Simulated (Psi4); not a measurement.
**InNH3Cl (SMILES [NH2][InH][Cl]), step by step**

Wanted: a series of 15 runs (MP2/def2-TZVP, UMP2/def2-TZVP, UHF/def2-TZVP) of ClH3InN and its partners. 

Program for the calculation: Psi4 1.11.

**1. Starting point**

InNH3Cl: 6 atoms, total charge 0, spin state singlet. SMILES: `[NH2][InH][Cl]`. Geometry: relaxed at PBE0-D4/def2-TZVP.

Bond lengths: N1–In2 1.995 Å, In2–Cl3 2.339 Å, N1–H4 1.007 Å, N1–H5 1.008 Å, In2–H6 1.693 Å. Angles: N1–In2–Cl3 109.2°, N1–In2–H6 131.5°, Cl3–In2–H6 119.1°, In2–N1–H4 121.6°, In2–N1–H5 118.5°, H4–N1–H5 111.0°.

**2. A single-point energy at MP2/def2-TZVP (density fitting, core potential, density fitting for correlation) (run 1)**

The input, input.inp:

```
memory 1.6 GB

molecule molecule1 {
  0 1
  N
  In 1 1.995092
  Cl 2 2.338841 1 109.21054
  H 1 1.007319 2 121.55473 3 -161.39576
  H 1 1.008088 4 110.99422 2 -146.64709
  H 2 1.693091 1 131.52947 4 23.85832
  symmetry c1
}

set basis def2-TZVP
set reference rhf
set num_frozen_docc 10

energy('mp2')
```

Launch:

```sh
$ psi4 -n 1 input.inp input.out
```

input.out (excerpt; [...] marks lines left out):

```text
[...]
    !!!  WARNING: ECP capability is in beta. Please check occupations closely.  !!!
[...]
  Running in c1 symmetry.
[...]
  Nuclear repulsion =  168.696253894361064
[...]
  Multiplicity = 1
[...]
  Nalpha       = 24
  Nbeta        = 24
[...]
    Number of basis functions: 136
[...]
   @DF-RHF iter   1:  -704.80800410040024   -1.50136e+00   4.94956e-03 DIIS/ADIIS
[...]
   @DF-RHF iter  12:  -704.99805605415520   -1.28466e-11   5.52308e-09 DIIS
[...]
    Orbital Energies [Eh]
    ---------------------
    Doubly Occupied:
       1A   -104.791818     2A    -15.538924     3A    -10.520504
       4A     -7.987096     5A     -7.986323     6A     -7.986243
       7A     -5.404909     8A     -3.666768     9A     -3.660499
      10A     -3.656588    11A     -1.128942    12A     -1.082803
      13A     -1.051657    14A     -1.049845    15A     -1.047318
      16A     -1.030683    17A     -1.004658    18A     -0.642033
      19A     -0.584805    20A     -0.488867    21A     -0.453660
      22A     -0.440993    23A     -0.428034    24A     -0.397787
[...]
  @DF-RHF Final Energy:  -704.99805605415520
   => Energetics <=
    Nuclear Repulsion Energy =            168.6962538943610639
    One-Electron Energy =               -1383.3251059146168700
    Two-Electron Energy =                 509.6307959661006066
    Total Energy =                       -704.9980560541553132
[...]
 Multipole Moments:
 ------------------------------------------------------------------------------------
     Multipole            Electronic (a.u.)      Nuclear  (a.u.)        Total (a.u.)
 ------------------------------------------------------------------------------------
 L = 1.  Multiply by 2.5417464519 to convert [e a0] to [Debye]
 Dipole X            :         -0.2329724            0.5619630            0.3289906
 Dipole Y            :         28.4826148          -27.3284358            1.1541790
 Dipole Z            :          5.8433680           -6.3118145           -0.4684465
 Magnitude           :                                                    1.2883346
[...]
```

Wall time 4.8 s (1 thread of Intel Xeon Platinum 8259CL at 2.50GHz (Skylake/Cascade Lake), shared host); peak memory 0.27 GiB.

**3. The distorted shape: a single-point energy at MP2/def2-TZVP (density fitting, core potential, density fitting for correlation) (run 2)**

The input, calc.py:

```python
import psi4

psi4.set_memory(1600000000)
psi4.set_num_threads(1)
psi4.set_output_file('output.dat', False)

geom = psi4.geometry("""
N     -1.101396     0.060232    -0.507504
In     0.711504     0.020732     0.324496
Cl     0.910204    -1.898868     1.645796
H     -1.299996     0.633532    -1.311604
H     -1.558200    -0.664500    -0.526800
H      1.976904     1.145532     0.312396
units angstrom
symmetry c1
""")

psi4.set_options({
    'basis': 'def2-TZVP',
    'num_frozen_docc': 10,
})

E = psi4.energy('mp2')
print('E =', round(E, 9))
```

Launch:

```sh
$ python calc.py
```

output.dat (excerpt; [...] marks lines left out):

```text
[...]
    !!!  WARNING: ECP capability is in beta. Please check occupations closely.  !!!
[...]
  Running in c1 symmetry.
[...]
  Nuclear repulsion =  169.571851630978074
[...]
  Multiplicity = 1
[...]
  Nalpha       = 24
  Nbeta        = 24
[...]
    Number of basis functions: 136
[...]
   @DF-RHF iter   1:  -704.77949188772391   -1.41555e+00   5.05987e-03 ADIIS/DIIS
[...]
   @DF-RHF iter  12:  -704.97396852930694   -9.09495e-12   5.40687e-09 DIIS
[...]
    Orbital Energies [Eh]
    ---------------------
    Doubly Occupied:
       1A   -104.792157     2A    -15.521169     3A    -10.520836
       4A     -7.987428     5A     -7.986653     6A     -7.986572
       7A     -5.405340     8A     -3.667215     9A     -3.660898
      10A     -3.657006    11A     -1.157880    12A     -1.083219
      13A     -1.052084    14A     -1.050324    15A     -1.047821
      16A     -1.038504    17A     -1.006546    18A     -0.676084
      19A     -0.588779    20A     -0.492029    21A     -0.454046
      22A     -0.441382    23A     -0.428443    24A     -0.400705
[...]
  @DF-RHF Final Energy:  -704.97396852930694
   => Energetics <=
    Nuclear Repulsion Energy =            169.5718516309780739
    One-Electron Energy =               -1384.8853975271765648
    Two-Electron Energy =                 510.3395773668916036
    Total Energy =                       -704.9739685293069442
[...]
 Multipole Moments:
 ------------------------------------------------------------------------------------
     Multipole            Electronic (a.u.)      Nuclear  (a.u.)        Total (a.u.)
 ------------------------------------------------------------------------------------
 L = 1.  Multiply by 2.5417464519 to convert [e a0] to [Debye]
 Dipole X            :         11.5962210          -11.6244097           -0.0281887
 Dipole Y            :         24.4148426          -23.5517185            0.8631241
 Dipole Z            :        -10.2867505            9.3077696           -0.9789809
 Magnitude           :                                                    1.3054430
[...]
```

The script printed:

```text
E = -705.650771297
```

Run time: 4.8 s. Hardware: 1 thread of Intel Xeon Platinum 8259CL at 2.50GHz (Skylake/Cascade Lake), shared host; peak memory 0.27 GiB.

Runs 3 to 4 aren't shown in full; the table further down has their settings and results.

**4. The distorted shape: the energy at UMP2/def2-TZVP (density fitting, core potential, density fitting for correlation) (run 5)**

The input, clh3inn.xyz:

```xyz
6
ClH3InN
N     -0.859587     0.443868    -0.497290
In     0.953313     0.404368     0.334710
Cl     1.152013    -1.515232     1.656010
H     -1.058187     1.017168    -1.301390
H     -1.558200    -0.664500    -0.526800
H      2.218713     1.529168     0.322610
```

The input, clh3inn.py:

```python
import psi4

psi4.set_memory(1600000000)
psi4.set_num_threads(1)
psi4.core.set_output_file('output.dat', False)

with open('clh3inn.xyz') as f:
    atoms = ''.join(f.readlines()[2:])
molecule = psi4.geometry('0 1\n' + atoms + 'symmetry c1')

psi4.set_options(dict(basis='def2-TZVP', reference='uhf', guess_mix=True, num_frozen_docc=10))

psi4.set_options({'reference': 'uhf', 'stability_analysis': 'follow', 'max_attempts': 5})
psi4.energy("scf")
psi4.set_options({'stability_analysis': 'none', 'guess': 'read', 'guess_mix': False})

e, wfn = psi4.energy("mp2", return_wfn=True)
print('E =', round(e, 9))
for k, v in sorted(psi4.core.scalar_variables().items()):
    print(f'{k:45s} {v:18.10f}')
```

Launch:

```sh
$ python clh3inn.py
```

output.dat (excerpt; [...] marks lines left out):

```text
[...]
    !!!  WARNING: ECP capability is in beta. Please check occupations closely.  !!!
[...]
  Running in c1 symmetry.
[...]
  Nuclear repulsion =  167.417238114018261
[...]
  Multiplicity = 1
[...]
  Nalpha       = 24
  Nbeta        = 24
[...]
    Number of basis functions: 136
[...]
   @DF-UHF iter   1:  -704.74978078001811   -1.58018e+00   4.89491e-03 DIIS/ADIIS
[...]
    !!!  WARNING: ECP capability is in beta. Please check occupations closely.  !!!
[...]
    !!!  WARNING: ECP capability is in beta. Please check occupations closely.  !!!
[...]
   @DF-UHF iter   8:  -704.94720901450864   -1.20508e-11   6.50515e-09 DIIS
[...]
   @S^2 Observed:                1.092459456E-11
[...]
    Orbital Energies [Eh]
    ---------------------
    Alpha Occupied:
       1A   -104.791351     2A    -15.564832     3A    -10.520038
       4A     -7.986631     5A     -7.985859     6A     -7.985780
       7A     -5.405288     8A     -3.667115     9A     -3.660915
      10A     -3.657005    11A     -1.106212    12A     -1.082694
      13A     -1.052055    14A     -1.050066    15A     -1.047583
      16A     -1.020515    17A     -0.999875    18A     -0.602977
      19A     -0.559299    20A     -0.477050    21A     -0.453005
      22A     -0.440491    23A     -0.427142    24A     -0.395557
    Alpha Virtual:
      25A      0.041197    26A      0.063544    27A      0.077812
[...]
  @DF-UHF Final Energy:  -704.94720901450864
   => Energetics <=
    Nuclear Repulsion Energy =            167.4172381140182608
    One-Electron Energy =               -1380.8502314128386388
    Two-Electron Energy =                 508.4857842843117055
    Total Energy =                       -704.9472090145086440
  UHF NO Occupations:
  HONO-2 :   22  A 2.0000000
  HONO-1 :   23  A 2.0000000
[...]
 Multipole Moments:
 ------------------------------------------------------------------------------------
     Multipole            Electronic (a.u.)      Nuclear  (a.u.)        Total (a.u.)
 ------------------------------------------------------------------------------------
 L = 1.  Multiply by 2.5417464519 to convert [e a0] to [Debye]
 Dipole X            :         11.8942066          -11.9489151           -0.0547085
 Dipole Y            :         24.8784204          -24.0665545            0.8118659
 Dipole Z            :        -10.2642920            9.2940625           -0.9702294
 Magnitude           :                                                    1.2662798
[...]
```

On the terminal:

```text
E = -705.635925826
CURRENT CORRELATION ENERGY                         -0.6887168116
CURRENT ENERGY                                   -705.6359258261
CURRENT REFERENCE ENERGY                         -704.9472090145
CUSTOM SCS-MP2 CORRELATION ENERGY                  -0.6565027985
CUSTOM SCS-MP2 TOTAL ENERGY                      -705.6037118131
DD SOLVATION ENERGY                                 0.0000000000
HF KINETIC ENERGY                                 588.9746476553
HF POTENTIAL ENERGY                             -1293.9218566698
HF TOTAL ENERGY                                  -704.9472090145
HF VIRIAL RATIO                                     2.1969058631
MP2 CORRELATION ENERGY                             -0.6887168116
MP2 DOUBLES ENERGY                                 -0.6887168116
MP2 OPPOSITE-SPIN CORRELATION ENERGY               -0.4926121477
MP2 SAME-SPIN CORRELATION ENERGY                   -0.1961046639
MP2 SINGLES ENERGY                                 -0.0000000000
MP2 TOTAL ENERGY                                 -705.6359258261
NUCLEAR REPULSION ENERGY                          167.4172381140
ONE-ELECTRON ENERGY                             -1380.8502314128
PCM POLARIZATION ENERGY                             0.0000000000
PE ENERGY                                           0.0000000000
SCF ITERATION ENERGY                             -704.9472090145
SCF ITERATIONS                                      8.0000000000
SCF TOTAL ENERGY                                 -704.9472090145
SCS-MP2 CORRELATION ENERGY                         -0.6565027985
SCS-MP2 TOTAL ENERGY                             -705.6037118131
TWO-ELECTRON ENERGY                               508.4857842843
```

Wall time 11 s (1 thread of Intel Xeon Platinum 8259CL at 2.50GHz (Skylake/Cascade Lake), shared host); peak memory 0.32 GiB.

Runs 6 to 14 aren't shown in full; the table further down has their settings and results.

(Part 1 of 2 ends here.)
